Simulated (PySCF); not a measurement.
# BeGa: basis, grid and Hamiltonian, part 2 of 2

PySCF 2.14.0; each run moves one setting of the base script, with the edits that it forces.

## 4. Cc-pvdz

Edit 2 changes basis set: def2-svpd → cc-pvdz.

Input file input.py:

```python
from pyscf import gto, scf
from pyscf.geomopt.geometric_solver import optimize

mol = gto.M(
    atom='Be 0 0 0; Ga 0 0 2.165',
    basis='cc-pvdz',
    charge=0,
    spin=1,
    verbose=4,
)
mf = scf.UHF(mol)
mf.kernel()
mol_eq = optimize(mf, maxsteps=30)
print('optimised geometry (angstrom)')
print(mol_eq.tostring('raw'))
print('orbital energies (hartree):', [e[max(0, n-3):n+3].round(4) for e, n in zip(mf.mo_energy, mol.nelec)])
```

Launch:

```
$ OMP_NUM_THREADS=1 python input.py
```

Output:

```text
[... 14 set-up lines left out, the same as in an earlier log ...]
number of shells = 11
number of NR pGTOs = 103
number of NR cGTOs = 41
basis = cc-pvdz
[... 18 set-up lines left out, the same as in an earlier log ...]
init E= -1937.41941563207

[... the frontier-level lines of each cycle are left out ...]

cycle= 1 E= -1937.73666400618  delta_E= -0.317  |g|= 0.08  |ddm|= 0.754
cycle= 2 E= -1937.74871508058  delta_E= -0.0121  |g|= 0.0316  |ddm|= 0.172
cycle= 3 E= -1937.75031499048  delta_E= -0.0016  |g|= 0.013  |ddm|= 0.0752
cycle= 4 E= -1937.75091173953  delta_E= -0.000597  |g|= 0.00574  |ddm|= 0.0569
cycle= 5 E= -1937.75111841411  delta_E= -0.000207  |g|= 0.00435  |ddm|= 0.0306
cycle= 6 E= -1937.7513406866  delta_E= -0.000222  |g|= 0.00301  |ddm|= 0.0398
cycle= 7 E= -1937.75145572782  delta_E= -0.000115  |g|= 0.00297  |ddm|= 0.0237
cycle= 8 E= -1937.75143617578  delta_E= 1.96e-05  |g|= 0.0028  |ddm|= 0.00389
cycle= 9 E= -1937.75135692505  delta_E= 7.93e-05  |g|= 0.00104  |ddm|= 0.0326
cycle= 10 E= -1937.75135617945  delta_E= 7.46e-07  |g|= 0.000348  |ddm|= 0.0104
cycle= 11 E= -1937.75135667291  delta_E= -4.93e-07  |g|= 0.00014  |ddm|= 0.00362
cycle= 12 E= -1937.75135676726  delta_E= -9.43e-08  |g|= 4.02e-05  |ddm|= 0.000892
cycle= 13 E= -1937.7513567732  delta_E= -5.94e-09  |g|= 9.85e-06  |ddm|= 0.000298
cycle= 14 E= -1937.75135677344  delta_E= -2.46e-10  |g|= 1.99e-06  |ddm|= 8.71e-05
Extra cycle  E= -1937.75135677345  delta_E= -1.09e-11  |g|= 9.66e-07  |ddm|= 6.79e-06
converged SCF energy = -1937.75135677345  <S^2> = 0.75873685  2S+1 = 2.0087179
Create scanner for <class 'pyscf.grad.uhf.Gradients'>
Create scanner for <class 'pyscf.scf.uhf.UHF'>
input.py

Current date and time:

#|     Arguments passed to driver run_optimizer():      |#
logIni                    <dir>
maxiter                   30
----------------------------------------------------------
Custom engine selected.
Bonds will be generated from interatomic distances less than 1.20 times sum of covalent radii
6 internal coordinates being used (instead of 6 Cartesians)
Internal coordinate system (atoms numbered from 1):
Distance 1-2
Translation-X 1-2
Translation-Y 1-2
Translation-Z 1-2
Rotation-A 1-2
Rotation-B 1-2
Rotation-C 1-2
> ===== Optimization Info: ====
> Job type: Energy minimization
> Maximum number of optimization cycles: 30
> Initial / maximum trust radius (Angstrom): 0.100 / 0.300
> Convergence Criteria:
> Will converge when all 5 criteria are reached:
>  |Delta-E| < 1.00e-06
>  RMS-Grad  < 3.00e-04
>  Max-Grad  < 4.50e-04
>  RMS-Disp  < 1.20e-03
>  Max-Disp  < 1.80e-03
> === End Optimization Info ===

Geometry optimization cycle 1
Cartesian coordinates (Angstrom)
 Atom        New coordinates             dX        dY        dZ
  Be   0.000000   0.000000   0.000000    0.000000  0.000000  0.000000
  Ga   0.000000   0.000000   2.165000    0.000000  0.000000  0.000000

WARN: Mole.unit (angstrom) is changed to Bohr

New geometry
   1 Be     0.000000000000   0.000000000000   0.000000000000 AA    0.000000000000   0.000000000000   0.000000000000 Bohr
   2 Ga     0.000000000000   0.000000000000   2.165000000000 AA    0.000000000000   0.000000000000   4.091257059683 Bohr

******** <class 'pyscf.scf.hf.UHF_Scanner'> ********
method = UHF_Scanner
initial guess = minao
damping factor = 0
level_shift factor = 0
DIIS = <class 'pyscf.scf.diis.CDIIS'>
diis_start_cycle = 1
diis_space = 8
diis_damp = 0
SCF conv_tol = 1e-09
SCF conv_tol_grad = None
SCF max_cycles = 50
direct_scf = True
direct_scf_tol = 1e-13
number electrons alpha = 18  beta = 17
Set gradient conv threshold to 3.16228e-05
init E= -1937.75135677345
cycle= 1 E= -1937.75135677345  delta_E= -1.36e-12  |g|= 5.84e-07  |ddm|= 3.44e-06
Extra cycle  E= -1937.75135677345  delta_E= 9.09e-13  |g|= 4.5e-07  |ddm|= 2.08e-06
converged SCF energy = -1937.75135677345  <S^2> = 0.75873688  2S+1 = 2.0087179

******** <class 'pyscf.grad.rhf.Gradients_Scanner'> for <class 'pyscf.scf.hf.UHF_Scanner'> ********
unit = Eh/Bohr
--------------- UHF_Scanner gradients ---------------
         x                y                z
0 Be    -0.0000000000    -0.0000000000     0.0374053861
1 Ga     0.0000000000     0.0000000000    -0.0374053861
----------------------------------------------
cycle 1: E = -1937.75135677  dE = -1937.75  norm(grad) = 0.0528992
Step    0 : Gradient = 3.741e-02/3.741e-02 (rms/max) Energy = -1937.7513567735
Hessian Eigenvalues: 5.00000e-02 5.00000e-02 5.00000e-02 ... 5.00000e-02 5.00000e-02 1.02241e-01

Geometry optimization cycle 2
Cartesian coordinates (Angstrom)
 Atom        New coordinates             dX        dY        dZ
  Be   0.000000   0.000000  -0.096801    0.000000  0.000000 -0.096801
  Ga  -0.000000  -0.000000   2.261801   -0.000000 -0.000000  0.096801
New geometry
   1 Be     0.000000000000   0.000000000000  -0.096800781024 AA    0.000000000000   0.000000000000  -0.182926964779 Bohr
   2 Ga    -0.000000000000  -0.000000000000   2.261800781023 AA   -0.000000000000  -0.000000000000   4.274184024461 Bohr

******** <class 'pyscf.scf.hf.UHF_Scanner'> ********
method = UHF_Scanner
initial guess = minao
damping factor = 0
level_shift factor = 0
DIIS = <class 'pyscf.scf.diis.CDIIS'>
diis_start_cycle = 1
diis_space = 8
diis_damp = 0
SCF conv_tol = 1e-09
SCF conv_tol_grad = None
SCF max_cycles = 50
direct_scf = True
direct_scf_tol = 1e-13
number electrons alpha = 18  beta = 17
Set gradient conv threshold to 3.16228e-05
init E= -1937.73034388689
cycle= 1 E= -1937.75929993738  delta_E= -0.029  |g|= 0.0128  |ddm|= 0.0831
cycle= 2 E= -1937.75966989864  delta_E= -0.00037  |g|= 0.00543  |ddm|= 0.029
cycle= 3 E= -1937.75979413259  delta_E= -0.000124  |g|= 0.00395  |ddm|= 0.0179
cycle= 4 E= -1937.75993253137  delta_E= -0.000138  |g|= 0.00305  |ddm|= 0.0238
cycle= 5 E= -1937.76007491005  delta_E= -0.000142  |g|= 0.00257  |ddm|= 0.0296
cycle= 6 E= -1937.76013055322  delta_E= -5.56e-05  |g|= 0.00274  |ddm|= 0.0114
cycle= 7 E= -1937.76007253463  delta_E= 5.8e-05  |g|= 0.00195  |ddm|= 0.0163
cycle= 8 E= -1937.76004488068  delta_E= 2.77e-05  |g|= 0.000598  |ddm|= 0.0274
cycle= 9 E= -1937.76004482269  delta_E= 5.8e-08  |g|= 0.000198  |ddm|= 0.00676
cycle= 10 E= -1937.76004505517  delta_E= -2.32e-07  |g|= 8.59e-05  |ddm|= 0.00179
cycle= 11 E= -1937.76004509124  delta_E= -3.61e-08  |g|= 3.04e-05  |ddm|= 0.000492
cycle= 12 E= -1937.76004509575  delta_E= -4.5e-09  |g|= 9.95e-06  |ddm|= 0.000323
cycle= 13 E= -1937.76004509624  delta_E= -4.93e-10  |g|= 3.12e-06  |ddm|= 7.95e-05
Extra cycle  E= -1937.76004509627  delta_E= -2.32e-11  |g|= 1.83e-06  |ddm|= 1.31e-05
converged SCF energy = -1937.76004509627  <S^2> = 0.75924325  2S+1 = 2.009222

******** <class 'pyscf.grad.rhf.Gradients_Scanner'> for <class 'pyscf.scf.hf.UHF_Scanner'> ********
unit = Eh/Bohr
--------------- UHF_Scanner gradients ---------------
         x                y                z
0 Be    -0.0000000000    -0.0000000000     0.0134066771
1 Ga     0.0000000000     0.0000000000    -0.0134066771
----------------------------------------------
cycle 2: E = -1937.7600451  dE = -0.00868832  norm(grad) = 0.0189599
Step    1 : Displace = 9.680e-02/9.680e-02 (rms/max) Trust = 1.000e-01 (=) Grad = 1.341e-02/1.341e-02 (rms/max) E (change) = -1937.7600450963 (-8.688e-03) Quality = 1.270
Hessian Eigenvalues: 5.00000e-02 5.00000e-02 5.00000e-02 ... 5.00000e-02 5.00000e-02 6.55964e-02

Geometry optimization cycle 3
Cartesian coordinates (Angstrom)
 Atom        New coordinates             dX        dY        dZ
  Be   0.000000   0.000000  -0.150878    0.000000  0.000000 -0.054077
  Ga  -0.000000  -0.000000   2.315878   -0.000000 -0.000000  0.054077
New geometry
   1 Be     0.000000000000   0.000000000000  -0.150877724039 AA    0.000000000000   0.000000000000  -0.285117576732 Bohr
   2 Ga    -0.000000000000  -0.000000000000   2.315877724039 AA   -0.000000000000  -0.000000000000   4.376374636415 Bohr

******** <class 'pyscf.scf.hf.UHF_Scanner'> ********
method = UHF_Scanner
initial guess = minao
damping factor = 0
level_shift factor = 0
DIIS = <class 'pyscf.scf.diis.CDIIS'>
diis_start_cycle = 1
diis_space = 8
diis_damp = 0
SCF conv_tol = 1e-09
SCF conv_tol_grad = None
SCF max_cycles = 50
direct_scf = True
direct_scf_tol = 1e-13
number electrons alpha = 18  beta = 17
Set gradient conv threshold to 3.16228e-05
init E= -1937.74710472462
cycle= 1 E= -1937.76180071339  delta_E= -0.0147  |g|= 0.00652  |ddm|= 0.0438
cycle= 2 E= -1937.76192059604  delta_E= -0.00012  |g|= 0.00334  |ddm|= 0.0159
cycle= 3 E= -1937.76197596359  delta_E= -5.54e-05  |g|= 0.00258  |ddm|= 0.0114
cycle= 4 E= -1937.7620482414  delta_E= -7.23e-05  |g|= 0.00193  |ddm|= 0.0186
cycle= 5 E= -1937.76211132588  delta_E= -6.31e-05  |g|= 0.00168  |ddm|= 0.0211
cycle= 6 E= -1937.76212109528  delta_E= -9.77e-06  |g|= 0.00176  |ddm|= 0.00289
cycle= 7 E= -1937.76208831063  delta_E= 3.28e-05  |g|= 0.00111  |ddm|= 0.0139
cycle= 8 E= -1937.76207652563  delta_E= 1.18e-05  |g|= 0.000293  |ddm|= 0.017
cycle= 9 E= -1937.76207643741  delta_E= 8.82e-08  |g|= 0.000112  |ddm|= 0.00314
cycle= 10 E= -1937.76207650199  delta_E= -6.46e-08  |g|= 4.77e-05  |ddm|= 0.000573
cycle= 11 E= -1937.76207651531  delta_E= -1.33e-08  |g|= 1.33e-05  |ddm|= 0.000274
cycle= 12 E= -1937.76207651606  delta_E= -7.47e-10  |g|= 4.65e-06  |ddm|= 0.000134
Extra cycle  E= -1937.76207651613  delta_E= -6.75e-11  |g|= 2.89e-06  |ddm|= 1.94e-05
converged SCF energy = -1937.76207651613  <S^2> = 0.76116584  2S+1 = 2.0111348

******** <class 'pyscf.grad.rhf.Gradients_Scanner'> for <class 'pyscf.scf.hf.UHF_Scanner'> ********
unit = Eh/Bohr
--------------- UHF_Scanner gradients ---------------
         x                y                z
0 Be     0.0000000000    -0.0000000000     0.0070918921
1 Ga    -0.0000000000     0.0000000000    -0.0070918921
----------------------------------------------
cycle 3: E = -1937.76207652  dE = -0.00203142  norm(grad) = 0.0100295
Step    2 : Displace = 5.408e-02/5.408e-02 (rms/max) Trust = 1.414e-01 (+) Grad = 7.092e-03/7.092e-03 (rms/max) E (change) = -1937.7620765161 (-2.031e-03) Quality = 1.483
Hessian Eigenvalues: 3.08971e-02 5.00000e-02 5.00000e-02 ... 5.00000e-02 5.00000e-02 5.00000e-02

Geometry optimization cycle 4
Cartesian coordinates (Angstrom)
 Atom        New coordinates             dX        dY        dZ
  Be  -0.000000   0.000000  -0.211609   -0.000000  0.000000 -0.060732
  Ga   0.000000  -0.000000   2.376609    0.000000 -0.000000  0.060732
New geometry
   1 Be    -0.000000000000   0.000000000000  -0.211609458547 AA   -0.000000000000   0.000000000000  -0.399883922020 Bohr
   2 Ga     0.000000000000  -0.000000000000   2.376609458546 AA    0.000000000000  -0.000000000000   4.491140981702 Bohr

******** <class 'pyscf.scf.hf.UHF_Scanner'> ********
method = UHF_Scanner
initial guess = minao
damping factor = 0
level_shift factor = 0
DIIS = <class 'pyscf.scf.diis.CDIIS'>
diis_start_cycle = 1
diis_space = 8
diis_damp = 0
SCF conv_tol = 1e-09
SCF conv_tol_grad = None
SCF max_cycles = 50
direct_scf = True
direct_scf_tol = 1e-13
number electrons alpha = 18  beta = 17
Set gradient conv threshold to 3.16228e-05
init E= -1937.74878470728
cycle= 1 E= -1937.76291130386  delta_E= -0.0141  |g|= 0.00667  |ddm|= 0.0476
cycle= 2 E= -1937.76305314394  delta_E= -0.000142  |g|= 0.00368  |ddm|= 0.0171
cycle= 3 E= -1937.76312626887  delta_E= -7.31e-05  |g|= 0.00279  |ddm|= 0.0132
cycle= 4 E= -1937.76321632935  delta_E= -9.01e-05  |g|= 0.00186  |ddm|= 0.0223
cycle= 5 E= -1937.76327157711  delta_E= -5.52e-05  |g|= 0.00153  |ddm|= 0.0206
cycle= 6 E= -1937.76327872837  delta_E= -7.15e-06  |g|= 0.0016  |ddm|= 0.00227
cycle= 7 E= -1937.76323751916  delta_E= 4.12e-05  |g|= 0.000834  |ddm|= 0.0185
cycle= 8 E= -1937.76322852234  delta_E= 9e-06  |g|= 0.000284  |ddm|= 0.0133
  alpha 
[...]
0.000429
cycle= 8 E= -1937.76466903434  delta_E= 4.51e-06  |g|= 0.000332  |ddm|= 0.00588
cycle= 9 E= -1937.76465919532  delta_E= 9.84e-06  |g|= 7.04e-05  |ddm|= 0.0255
cycle= 10 E= -1937.76465913435  delta_E= 6.1e-08  |g|= 2.02e-05  |ddm|= 0.00161
cycle= 11 E= -1937.76465912065  delta_E= 1.37e-08  |g|= 3.59e-06  |ddm|= 0.00107
cycle= 12 E= -1937.7646591207  delta_E= -4.23e-11  |g|= 8.32e-07  |ddm|= 2.69e-05
Extra cycle  E= -1937.7646591207  delta_E= -1.14e-12  |g|= 3.88e-07  |ddm|= 2.64e-06
converged SCF energy = -1937.7646591207  <S^2> = 0.76151789  2S+1 = 2.0114849

******** <class 'pyscf.grad.rhf.Gradients_Scanner'> for <class 'pyscf.scf.hf.UHF_Scanner'> ********
unit = Eh/Bohr
--------------- UHF_Scanner gradients ---------------
         x                y                z
0 Be    -0.0000000000     0.0000000000    -0.0000070163
1 Ga     0.0000000000    -0.0000000000     0.0000070163
----------------------------------------------
cycle 11: E = -1937.76465912  dE = -4.11973e-05  norm(grad) = 9.92254e-06
Step   10 : Displace = 2.271e-01/2.271e-01 (rms/max) Trust = 3.000e-01 (=) Grad = 7.016e-06/7.016e-06 (rms/max) E (change) = -1937.7646591207 (-4.120e-05) Quality = 0.796
Hessian Eigenvalues: 1.48676e-04 5.00000e-02 5.00000e-02 ... 5.00000e-02 5.00000e-02 5.00000e-02

Geometry optimization cycle 12
Cartesian coordinates (Angstrom)
 Atom        New coordinates             dX        dY        dZ
  Be  -0.000000   0.000000  -1.086299    0.000000 -0.000000  0.012486
  Ga   0.000000  -0.000000   3.251299   -0.000000  0.000000 -0.012486
New geometry
   1 Be    -0.000000000003   0.000000000001  -1.086298674427 AA   -0.000000000006   0.000000000002  -2.052806984146 Bohr
   2 Ga     0.000000000003  -0.000000000001   3.251298674425 AA    0.000000000006  -0.000000000002   6.144064043825 Bohr

******** <class 'pyscf.scf.hf.UHF_Scanner'> ********
method = UHF_Scanner
initial guess = minao
damping factor = 0
level_shift factor = 0
DIIS = <class 'pyscf.scf.diis.CDIIS'>
diis_start_cycle = 1
diis_space = 8
diis_damp = 0
SCF conv_tol = 1e-09
SCF conv_tol_grad = None
SCF max_cycles = 50
direct_scf = True
direct_scf_tol = 1e-13
number electrons alpha = 18  beta = 17
Set gradient conv threshold to 3.16228e-05
init E= -1937.76477359777
cycle= 1 E= -1937.76465933462  delta_E= 0.000114  |g|= 9.11e-05  |ddm|= 0.00215
cycle= 2 E= -1937.76465936244  delta_E= -2.78e-08  |g|= 3.68e-05  |ddm|= 0.00023
cycle= 3 E= -1937.76465936928  delta_E= -6.84e-09  |g|= 1.78e-05  |ddm|= 0.00014
cycle= 4 E= -1937.7646593712  delta_E= -1.92e-09  |g|= 1.6e-05  |ddm|= 5.87e-05
cycle= 5 E= -1937.76465937314  delta_E= -1.93e-09  |g|= 1.58e-05  |ddm|= 5.62e-05
cycle= 6 E= -1937.76465937455  delta_E= -1.41e-09  |g|= 1.58e-05  |ddm|= 4.06e-05
cycle= 7 E= -1937.76465937262  delta_E= 1.93e-09  |g|= 1.55e-05  |ddm|= 5.64e-05
cycle= 8 E= -1937.76465936408  delta_E= 8.54e-09  |g|= 1.24e-05  |ddm|= 0.000302
cycle= 9 E= -1937.76465935329  delta_E= 1.08e-08  |g|= 2.62e-06  |ddm|= 0.0008
cycle= 10 E= -1937.76465935309  delta_E= 2e-10  |g|= 4.71e-07  |ddm|= 0.000125
Extra cycle  E= -1937.76465935309  delta_E= 4.55e-13  |g|= 2.45e-07  |ddm|= 1.57e-06
converged SCF energy = -1937.76465935309  <S^2> = 0.76164821  2S+1 = 2.0116145

******** <class 'pyscf.grad.rhf.Gradients_Scanner'> for <class 'pyscf.scf.hf.UHF_Scanner'> ********
unit = Eh/Bohr
--------------- UHF_Scanner gradients ---------------
         x                y                z
0 Be    -0.0000000000     0.0000000000    -0.0000027766
1 Ga     0.0000000000    -0.0000000000     0.0000027766
----------------------------------------------
cycle 12: E = -1937.76465935  dE = -2.32388e-07  norm(grad) = 3.9267e-06
Step   11 : Displace = 1.249e-02/1.249e-02 (rms/max) Trust = 3.000e-01 (=) Grad = 2.777e-06/2.777e-06 (rms/max) E (change) = -1937.7646593531 (-2.324e-07) Quality = 1.404
Hessian Eigenvalues: 8.98394e-05 5.00000e-02 5.00000e-02 ... 5.00000e-02 5.00000e-02 5.00000e-02

Geometry optimization cycle 13
Cartesian coordinates (Angstrom)
 Atom        New coordinates             dX        dY        dZ
  Be  -0.000000   0.000000  -1.078121    0.000000 -0.000000  0.008177
  Ga   0.000000  -0.000000   3.243121   -0.000000  0.000000 -0.008177
New geometry
   1 Be    -0.000000000003   0.000000000001  -1.078121246363 AA   -0.000000000006   0.000000000002  -2.037353884700 Bohr
   2 Ga     0.000000000003  -0.000000000001   3.243121246360 AA    0.000000000006  -0.000000000002   6.128610944379 Bohr

******** <class 'pyscf.scf.hf.UHF_Scanner'> ********
method = UHF_Scanner
initial guess = minao
damping factor = 0
level_shift factor = 0
DIIS = <class 'pyscf.scf.diis.CDIIS'>
diis_start_cycle = 1
diis_space = 8
diis_damp = 0
SCF conv_tol = 1e-09
SCF conv_tol_grad = None
SCF max_cycles = 50
direct_scf = True
direct_scf_tol = 1e-13
number electrons alpha = 18  beta = 17
Set gradient conv threshold to 3.16228e-05
init E= -1937.76473632708
cycle= 1 E= -1937.76465938541  delta_E= 7.69e-05  |g|= 6.16e-05  |ddm|= 0.00144
cycle= 2 E= -1937.76465939812  delta_E= -1.27e-08  |g|= 2.51e-05  |ddm|= 0.000155
cycle= 3 E= -1937.7646594013  delta_E= -3.18e-09  |g|= 1.23e-05  |ddm|= 9.49e-05
cycle= 4 E= -1937.76465940221  delta_E= -9.11e-10  |g|= 1.11e-05  |ddm|= 4.03e-05
Extra cycle  E= -1937.76465940276  delta_E= -5.53e-10  |g|= 1.09e-05  |ddm|= 2.3e-05
converged SCF energy = -1937.76465940276  <S^2> = 0.76163388  2S+1 = 2.0116002

******** <class 'pyscf.grad.rhf.Gradients_Scanner'> for <class 'pyscf.scf.hf.UHF_Scanner'> ********
unit = Eh/Bohr
--------------- UHF_Scanner gradients ---------------
         x                y                z
0 Be    -0.0000000000     0.0000000000    -0.0000003076
1 Ga     0.0000000000    -0.0000000000     0.0000003076
----------------------------------------------
cycle 13: E = -1937.7646594  dE = -4.96748e-08  norm(grad) = 4.35008e-07
Step   12 : Displace = 8.177e-03/8.177e-03 (rms/max) Trust = 3.000e-01 (=) Grad = 3.076e-07/3.076e-07 (rms/max) E (change) = -1937.7646594028 (-4.967e-08) Quality = 1.158
Hessian Eigenvalues: 7.98868e-05 5.00000e-02 5.00000e-02 ... 5.00000e-02 5.00000e-02 5.00000e-02

Geometry optimization cycle 14
Cartesian coordinates (Angstrom)
 Atom        New coordinates             dX        dY        dZ
  Be  -0.000000   0.000000  -1.077102    0.000000 -0.000000  0.001019
  Ga   0.000000  -0.000000   3.242102   -0.000000  0.000000 -0.001019
New geometry
   1 Be    -0.000000000003   0.000000000001  -1.077102471333 AA   -0.000000000006   0.000000000002  -2.035428678911 Bohr
   2 Ga     0.000000000003  -0.000000000001   3.242102471330 AA    0.000000000006  -0.000000000002   6.126685738590 Bohr

******** <class 'pyscf.scf.hf.UHF_Scanner'> ********
method = UHF_Scanner
initial guess = minao
damping factor = 0
level_shift factor = 0
DIIS = <class 'pyscf.scf.diis.CDIIS'>
diis_start_cycle = 1
diis_space = 8
diis_damp = 0
SCF conv_tol = 1e-09
SCF conv_tol_grad = None
SCF max_cycles = 50
direct_scf = True
direct_scf_tol = 1e-13
number electrons alpha = 18  beta = 17
Set gradient conv threshold to 3.16228e-05
init E= -1937.76466905998
cycle= 1 E= -1937.7646594038  delta_E= 9.66e-06  |g|= 1.44e-05  |ddm|= 0.000183
cycle= 2 E= -1937.7646594047  delta_E= -9e-10  |g|= 1.26e-05  |ddm|= 3.25e-05
Extra cycle  E= -1937.76465940544  delta_E= -7.44e-10  |g|= 1.25e-05  |ddm|= 2.72e-05
converged SCF energy = -1937.76465940544  <S^2> = 0.76162509  2S+1 = 2.0115915

******** <class 'pyscf.grad.rhf.Gradients_Scanner'> for <class 'pyscf.scf.hf.UHF_Scanner'> ********
unit = Eh/Bohr
--------------- UHF_Scanner gradients ---------------
         x                y                z
0 Be    -0.0000000000     0.0000000000    -0.0000000011
1 Ga     0.0000000000    -0.0000000000     0.0000000011
----------------------------------------------
cycle 14: E = -1937.76465941  dE = -2.68324e-09  norm(grad) = 1.58273e-09
Step   13 : Displace = 1.019e-03/1.019e-03 (rms/max) Trust = 3.000e-01 (=) Grad = 1.119e-09/1.119e-09 (rms/max) E (change) = -1937.7646594054 (-2.683e-09) Quality = 4.531
Hessian Eigenvalues: 7.98868e-05 5.00000e-02 5.00000e-02 ... 5.00000e-02 5.00000e-02 5.00000e-02
Converged! =D

    #| If this code has benefited your research, please support us by citing: |#
    #| Wang, L.-P.; Song, C.C. (2016) "Geometry optimization made simple with |#
    #| translation and rotation coordinates", J. Chem, Phys. 144, 214108.     |#
    #|                                     |#
optimised geometry (angstrom)
Be         -0.00000000        0.00000000       -1.07710247
Ga          0.00000000       -0.00000000        3.24210247
orbital energies (hartree): [array([-5.222e-01, -2.824e-01, -2.326e-01,  2.000e-04,  8.600e-03,
        7.090e-02]), array([-1.2054, -0.4707, -0.2619,  0.0098,  0.0114,  0.0375])]
```

Run time: 30 s. Hardware: 1 thread of Arm Neoverse N1, shared host.

Result: at the starting geometry E(SCF) = -1937.751357 Eh (-6.4413 eV from the base), 14 cycles, ⟨S²⟩ = 0.759, optimised bond 4.319 Å in 14 steps (a long, weak bond or none); the optimisation lowers the energy by 0.362 eV.

Along the way:

```csv
step,energy from step 1 (hartree)
1,0.000000
2,-0.008688
3,-0.010720
4,-0.011872
5,-0.012386
6,-0.012646
7,-0.012783
8,-0.012876
9,-0.013007
10,-0.013261
11,-0.013302
12,-0.013303
13,-0.013303
14,-0.013303
```

The bond:

```csv
bond,before (Å),after (Å),change (Å)
Be1–Ga2,2.165,4.319,+2.154
```

## 5. Comparison

The summary covers parts 1 to 2.

```csv
run,E(SCF) (hartree),from base (eV),cycles,"gap, α spin (eV)",functions,after the SCF
base,-1937.514642,0,15,6.14,50,"bond 4.028 Å, -0.381 eV"
Cartesian functions on,-1937.521065,-0.1748,15,6.14,54,"bond 4.039 Å, -0.382 eV"
cc-pvdz,-1937.751357,-6.4413,14,6.33,41,"bond 4.319 Å, -0.362 eV"
```

SCF columns refer to the geometry typed in the script.

Wall time on 1 thread of Arm Neoverse N1, shared host, start-up included: base 26 s; Cartesian functions on 27 s; cc-pvdz 30 s.

**Reading.** Of the runs whose energies can be compared, “cc-pvdz” moves the SCF energy most (-6.441 eV). cc-pvdz (41 functions) gives an energy 6.44 eV lower than def2-svpd (50); size alone doesn't order basis sets of different families.
